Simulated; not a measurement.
# Pt: a trial structure relaxed, part 2 of 2

Where does Pt go from the start given, Te type (C2/m, No. 12)?

DFT PBE, scalar-relativistic, plane waves, PAW. Earlier steps stand in the parts before.

### Step 4. Relaxing cell and atoms

input.yaml

```yaml
crystal:
  lattice:
    - [0.0, 1.9842236244, 1.9842236244]
    - [1.9842236244, 0.0, 1.9842236244]
    - [1.9842236244, 1.9842236244, 0.0]
  atoms:
    - { symbol: Pt, position: [0.0, 0.0, 0.0] }
basis:
  ecutwfc: 420
kpoints:
  mp_grid: { grid: [24, 24, 24] }
hamiltonian:
  xc: pbe
scf:
  occupations: { method: gaussian, width: 0.1 }
output:
  forces: true
  stress: true
  eigenvalues: true
relax:
  adjacent_minimum: "off"
  f_tol: 0.01
  max_steps: 80
  cell: { stress_tol: 0.05 }
```

Output:

```text
Warning: RAYON_NUM_THREADS=1 ignored (pool sized by the plan → 1); use --threads N
Engine: dft, aarch64-unknown-linux-gnu
Pseudopotentials: kind: paw
Pseudopotential: Pt, paw, valence charge 18, recommended cutoff 420 eV (normal), Pt.paw
Functional definition: PBE
  parameter kappa = 0.804
  parameter beta = 0.06672455060314922
  exchange = pbe_x(kappa = kappa, mu = beta*pi^2/3)
  correlation = pbe_c(beta = beta)
Crystal: 1 atoms, lattice volume = 15.624 Å³
Basis set: ecut = 420 eV, 307 PW (Γ), exchange–correlation on 40×40×40 points (8 copies of the dense FFT grid, shifted against one another)
Bands: 13, of which v1, the nominal top of the filled ones, is band 9 counted from 1 (8 counted from 0)
Symmetry: 48 space group operations
Space group: Fm-3m (ITA 225), of the structure as read, at distance tolerance 2.5e-5 Å
k-points: 413 of 13824
Non-local potential: Pt, projectors of the file, l = 0: 3, l = 1: 2, l = 2: 2, l = 3: 1
PAW form: soft (Blöchl's): semilocal exchange-correlation on the pseudo side does not see the compensation charge
PAW one-centre angular grid: Pt, 590 points (default); XC on 64 Gauss nodes
Initial density: superposition of atomic densities (neutral atoms: chi_scale 0, normalization atom), corrected by the library's trained network
Initial wavefunctions: pseudopotential atomic-orbital guess
Functional: x = pbe(κ = 0.804, μ = 0.2195149727645171), c = pbe(β = 0.06672455060314922)
SCF iter   1: F=—  HF=-12523.018590 eV  |F-HF|=—  |Δ(HF+E_count)|=         —  Δρ=3.62e-3  dr2=3.35e-4  ethr=1.77e-3  ⟨swp⟩=5.0  Hψ=29383  notcnv=0
preconditioner: auto → none  [metal: Δε(μ)=0.002 eV  Ē_g=13.822 eV  σ=0.100 eV  W_gap=0.01  n_scr=8 (ndim 8)  ℏωp=29.7 eV  f_vac=0.000  D(μ)=2.24/eV (n_scr^D=26)  sad-step TF]
SCF iter   2: F=—  HF=-12523.018997 eV  |F-HF|=—  |Δ(HF+E_count)|=   4.06e-4  Δρ=1.99e-3  dr2=1.11e-4  ethr=1.86e-6  ⟨swp⟩=2.3  Hψ=10943  notcnv=0
SCF iter   3: F=—  HF=-12523.019163 eV  |F-HF|=—  |Δ(HF+E_count)|=   1.67e-4  Δρ=2.29e-4  dr2=7.54e-6  ethr=6.14e-7  ⟨swp⟩=2.0  Hψ=7455  notcnv=0
SCF iter   4: F=—  HF=-12523.019159 eV  |F-HF|=—  |Δ(HF+E_count)|=   4.39e-6  Δρ=6.72e-5  dr2=1.71e-7  ethr=4.19e-8  ⟨swp⟩=2.1  Hψ=7293  notcnv=0
iter 5 did not close the SCF: its close was put off for the readings that it lacked (scf_convergence_deferred on its scf_iter line)
SCF iter   5: F=-12523.019159 eV  HF=-12523.019159 eV  |F-HF|=7.96e-9  |Δ(HF+E_count)|=   2.39e-7  Δρ=2.16e-5  dr2=4.04e-8  ethr=9.48e-10  ⟨swp⟩=2.1  Hψ=8414  notcnv=0
SCF iter   6: F=-12523.019159 eV  HF=-12523.019159 eV  |F-HF|=3.17e-10  |Δ(HF+E_count)|=   4.61e-9  Δρ=2.26e-6  dr2=5.81e-10  ethr=2.24e-10  ⟨swp⟩=2.0  Hψ=17835  notcnv=0
SCF 1 converged in 6 iterations: F = -12523.019159 eV  dr2 = 5.81e-10
relax step   1: F+E_penalty+E_count = -12523.01915925 eV  Δ(F+E_penalty+E_count) = +0.000e0 eV  max|allowed force component| = 0.000e0 eV/Å  Δτ_max = 0.0000 Å  P = +0.296 GPa  Ω = 15.624 Å³  (6 SCF iters, dr2 threshold 1.00e-7 eV, accepted)
Crystal: 1 atoms, lattice volume = 15.677 Å³
Basis set: ecut = 420 eV, 331 PW (Γ), exchange–correlation on 40×40×40 points (8 copies of the dense FFT grid, shifted against one another)
Initial density: handed on by an earlier stage of this run
Initial wavefunctions: those handed on with the density
iter 1 solved again at ethr=2.80e-8 eV; its pass at ethr=3.10e-3 eV (dr2=5.04e-6 eV) is discarded
SCF iter   1: F=—  HF=-12523.019096 eV  |F-HF|=—  |Δ(HF+E_count)|=         —  Δρ=2.41e-4  dr2=6.49e-6  ethr=2.80e-8  ⟨swp⟩=2.0  Hψ=34203  notcnv=0
preconditioner: auto → none  [metal: Δε(μ)=0.002 eV  Ē_g=13.787 eV  σ=0.100 eV  W_gap=0.01  n_scr=8 (ndim 8)  ℏωp=29.7 eV  f_vac=0.000  D(μ)=2.25/eV (n_scr^D=26)]
SCF iter   2: F=—  HF=-12523.019094 eV  |F-HF|=—  |Δ(HF+E_count)|=   1.49e-6  Δρ=1.14e-4  dr2=7.03e-7  ethr=2.80e-8  ⟨swp⟩=2.0  Hψ=7414  notcnv=0
SCF iter   3: F=—  HF=-12523.019094 eV  |F-HF|=—  |Δ(HF+E_count)|=   2.05e-8  Δρ=4.63e-5  dr2=1.26e-7  ethr=5.56e-10  ⟨swp⟩=5.0  Hψ=24622  notcnv=0
SCF iter   4: F=-12523.019094 eV  HF=-12523.019094 eV  |F-HF|=2.36e-10  |Δ(HF+E_count)|=   2.10e-8  Δρ=2.98e-6  dr2=3.24e-10  ethr=5.56e-10  ⟨swp⟩=3.5  Hψ=15252  notcnv=0
SCF 2 converged in 4 iterations: F = -12523.019094 eV  dr2 = 3.24e-10
relax step   2: F+E_penalty+E_count = -12523.01909413 eV  Δ(F+E_penalty+E_count) = +6.513e-5 eV  max|allowed force component| = 0.000e0 eV/Å  Δτ_max = 0.0000 Å  P = -0.543 GPa  Ω = 15.677 Å³  energy of the carried Pulay correction = -2.377e-5 eV  (4 SCF iters, dr2 threshold 1.00e-7 eV, rejected (line search))
Crystal: 1 atoms, lattice volume = 15.643 Å³
iter 1 solved again at ethr=1.25e-8 eV; its pass at ethr=3.10e-3 eV (dr2=2.26e-6 eV) is discarded
SCF iter   1: F=—  HF=-12523.019169 eV  |F-HF|=—  |Δ(HF+E_count)|=         —  Δρ=1.57e-4  dr2=2.78e-6  ethr=1.25e-8  ⟨swp⟩=2.0  Hψ=34194  notcnv=0
preconditioner: auto → none  [metal: Δε(μ)=0.002 eV  Ē_g=13.810 eV  σ=0.100 eV  W_gap=0.01  n_scr=8 (ndim 8)  ℏωp=29.7 eV  f_vac=0.000  D(μ)=2.25/eV (n_scr^D=26)]
SCF iter   2: F=—  HF=-12523.019168 eV  |F-HF|=—  |Δ(HF+E_count)|=   8.23e-7  Δρ=7.40e-5  dr2=2.95e-7  ethr=1.25e-8  ⟨swp⟩=2.0  Hψ=7404  notcnv=0
SCF iter   3: F=—  HF=-12523.019168 eV  |F-HF|=—  |Δ(HF+E_count)|=   1.49e-8  Δρ=2.99e-5  dr2=5.28e-8  ethr=1.64e-9  ⟨swp⟩=2.1  Hψ=9212  notcnv=0
SCF iter   4: F=—  HF=-12523.019168 eV  |F-HF|=—  |Δ(HF+E_count)|=   7.05e-9  Δρ=1.84e-6  dr2=1.35e-10  ethr=2.93e-10  ⟨swp⟩=1.1  Hψ=5472  notcnv=0
SCF iter   5: F=-12523.019168 eV  HF=-12523.019168 eV  |F-HF|=1.82e-12  |Δ(HF+E_count)|=  2.15e-10  Δρ=2.95e-7  dr2=4.02e-12  ethr=1.00e-12  ⟨swp⟩=5.3  Hψ=20934  notcnv=0
SCF 3 converged in 5 iterations: F = -12523.019168 eV  dr2 = 4.02e-12
relax step   3: F+E_penalty+E_count = -12523.01916807 eV  Δ(F+E_penalty+E_count) = -8.812e-6 eV  max|allowed force component| = 0.000e0 eV/Å  Δτ_max = 0.0000 Å  P = -0.001 GPa  Ω = 15.643 Å³  energy of the carried Pulay correction = -8.385e-6 eV  (5 SCF iters, accepted)
Initial wavefunctions: pseudopotential atomic-orbital guess (no wavefunctions were taken with the density)
iter 1 solved again at ethr=1.23e-8 eV; its pass at ethr=3.10e-3 eV (dr2=2.21e-6 eV) is discarded
SCF iter   1: F=—  HF=-12523.019173 eV  |F-HF|=—  |Δ(HF+E_count)|=         —  Δρ=7.92e-5  dr2=2.04e-8  ethr=1.23e-8  ⟨swp⟩=2.9  Hψ=43148  notcnv=0
preconditioner: auto → none  [metal: Δε(μ)=0.002 eV  Ē_g=13.811 eV  σ=0.100 eV  W_gap=0.01  n_scr=8 (ndim 8)  ℏωp=29.7 eV  f_vac=0.000  D(μ)=2.25/eV (n_scr^D=26)]
SCF iter   2: F=—  HF=-12523.019175 eV  |F-HF|=—  |Δ(HF+E_count)|=   1.58e-6  Δρ=3.96e-5  dr2=5.07e-9  ethr=1.13e-10  ⟨swp⟩=1.2  Hψ=5617  notcnv=0
SCF iter   3: F=-12523.019175 eV  HF=-12523.019175 eV  |F-HF|=1.82e-12  |Δ(HF+E_count)|=   6.20e-7  Δρ=9.76e-8  dr2=3.90e-13  ethr=1.00e-12  ⟨swp⟩=4.6  Hψ=24458  notcnv=0
SCF 4 converged in 3 iterations: F = -12523.019175 eV  dr2 = 3.90e-13
relax step   4: F+E_penalty+E_count = -12523.01917537 eV  Δ(F+E_penalty+E_count) = -7.304e-6 eV  max|allowed force component| = 0.000e0 eV/Å  Δτ_max = 0.0000 Å  P = -0.002 GPa  Ω = 15.643 Å³  stress off target by 1.87e-3 GPa  SCF on the basis re-selected at this cell (its energy is not comparable with the rows above)  (3 SCF iters)
basis re-selected at this cell: Δ(F+E_penalty+E_count) = -7.304e-6 eV, ΔP = -0.000 GPa vs the last step (what re-selecting the basis moved, of the pressure what is left beyond the Pulay correction that the steps carried, after the strain that the cell walked since its last selection, with what the two solves' SCF thresholds leave and, on support functions, any second-order correction that the steps lacked; it is no measure of the basis error at this ecutwfc). This SCF's stress stands 1.87e-3 GPa from its target on what of the cell is left free (relax.cell.stress_tol is 5.00e-2 GPa) and its largest allowed force component is 0.00e0 eV/Å (relax.f_tol is 1.00e-2 eV/Å): within both
SCF converged after 3 iterations
Free energy (F): -12523.019175 eV
Harris-Foulkes:  -12523.019175 eV  (|F-HF|=1.82e-12)
Internal energy: -12523.007940 eV  (E = F + TS)
E sigma→0 (E₀):  -12523.013558 eV
Entropy (-TS):   -0.011235 eV (-11.235 meV/atom)
Fermi energy:    22.276330 eV
--- Per-component energies (eV) ---
  E_band       = -145.334015
  E_kinetic    = 637.003226
  E_local      = -1509.362147  (includes V_loc(G=0)·N_el)
  E_nonlocal   = 199.799293
  E_hartree    = 559.055696
  E_xc         = -261.602256
  E_vxc        = -302.603334  (∫ρ·V_xc dr)
  E_paw        = -9453.891930  (= ΣΔE_a)
  E_vpaw       = -288.282674  (= ΣTr[D̂ρ^β])
  E_aug_tail   = 0.000204  (compensation charges beyond the density's cutoff)
  E_ewald      = -2694.010026
  E_smearing   = -0.011235  (= −TS)
  E_closure    = -0.000000  (closes the sum)
  Σ components = -12523.019175   (vs F -12523.019175, Δ=0.00e0)
--- Forces (eV/Å), atoms counted from 1 ---
  atom   1  Pt     0.00000000     0.00000000     0.00000000
  max |Σ_I F_I| component: 4.11e-32 eV/Å
--- Stress (GPa, compression-positive) ---
       -0.001869      -0.000000      -0.000000
       -0.000000      -0.001869      -0.000000
       -0.000000      -0.000000      -0.001869
  P = ⅓ Tr σ = -0.0019 GPa (-0.019 kbar)
--- Band table (eV; the first three rows and the last of 413) ---
  k-point 0: bands = ["-76.0891", "-30.1051", "-30.1051", "-30.1051", "12.4585", "18.7042", "18.7042", "18.7042", "20.7393", "20.7393", "36.9944", "41.7343", "41.7343"]
  k-point 1: bands = ["-76.0886", "-30.1123", "-30.1062", "-30.1062", "12.5265", "18.6743", "18.7312", "18.7312", "20.7242", "20.7242", "37.0972", "41.3394", "41.8346"]
  k-point 2: bands = ["-76.0873", "-30.1333", "-30.1092", "-30.1092", "12.7274", "18.5918", "18.8068", "18.8068", "20.6861", "20.6861", "37.3893", "40.4170", "42.1298"]
  k-point 412: bands = ["-76.0522", "-30.3798", "-30.3798", "-30.2643", "16.9388", "17.9814", "17.9814", "20.4028", "22.7474", "29.1620", "30.3850", "30.3850", "34.0190"]
--- Relaxed structure (3 steps of the walk, 2 accepted, 1 SCFs on fresh bases) ---
  F+E_penalty+E_count = -12523.01917537 eV   max|allowed force component| = 0.000e0 eV/Å   (the final SCF, on the basis selected at the relaxed cell)
  cell:  # Å, volume = 15.6431 Å³
    - [3.821529024671693e-35, 1.9850154275157557, 1.9850154275157557]
    - [1.9850154275157557, 5.095372032895588e-35, 1.9850154275157557]
    - [1.9850154275157557, 1.9850154275157557, 1.146458707401508e-34]
  atoms:
    - { symbol: Pt, position: [0.0, 0.0, 0.0] }
```

Wall time 21 s (1 thread of an Arm CPU, shared host); peak memory 0.37 GiB.

The steps of the relaxation:

| step | E - E(step 1) (eV/cell) | largest force component (eV/Å) | pressure (GPa) | volume (Å³) |
| --- | --- | --- | --- | --- |
| 1 | 0.0000 | 0.0000 | 0.30 | 15.62 |
| 2 | 0.0001 | 0.0000 | -0.54 | 15.68 |
| 3 | 0.0000 | 0.0000 | 0.00 | 15.64 |
| 4 | 0.0000 | 0.0000 | 0.00 | 15.64 |

Step 1 is the start. Step 4 repeats the geometry before it on a plane-wave basis chosen anew for that cell, so its energy need not be comparable with the rows above.

Lengths and angles in the start's conventional setting:

|  | before | after | change |
| --- | --- | --- | --- |
| a (Å) | 3.968 | 3.970 | 0.0 % |
| b (Å) | 3.968 | 3.970 | 0.0 % |
| c (Å) | 3.968 | 3.970 | 0.0 % |
| volume (Å³/atom) | 15.62 | 15.64 | +0.1 % |
| shortest distance (Å) | 2.806 | 2.807 | 0.0 % |
| space group (0.01 Å) | Fm-3m | Fm-3m | same |

Forces and stress were held to the start's 48 operations: a distortion of lower symmetry was not tested.

### Step 5. Results

The summary covers parts 1 to 2. Changes of volume or cell count from the first structure of part 1.

```
           quantity                                                                      value
cell (conventional)  a = 3.970 Å, b = 3.970 Å, c = 3.970 Å, α = 90.00°, β = 90.00°, γ = 90.00°
        space group                                                            Fm-3m (No. 225)
             volume                                                              15.64 Å³/atom
    gap on the mesh                                                               none (metal)
```

What this shows: The structure ended in another space group than at the start: C2/m to Fm-3m. Spin-orbit coupling is left out for Pt.
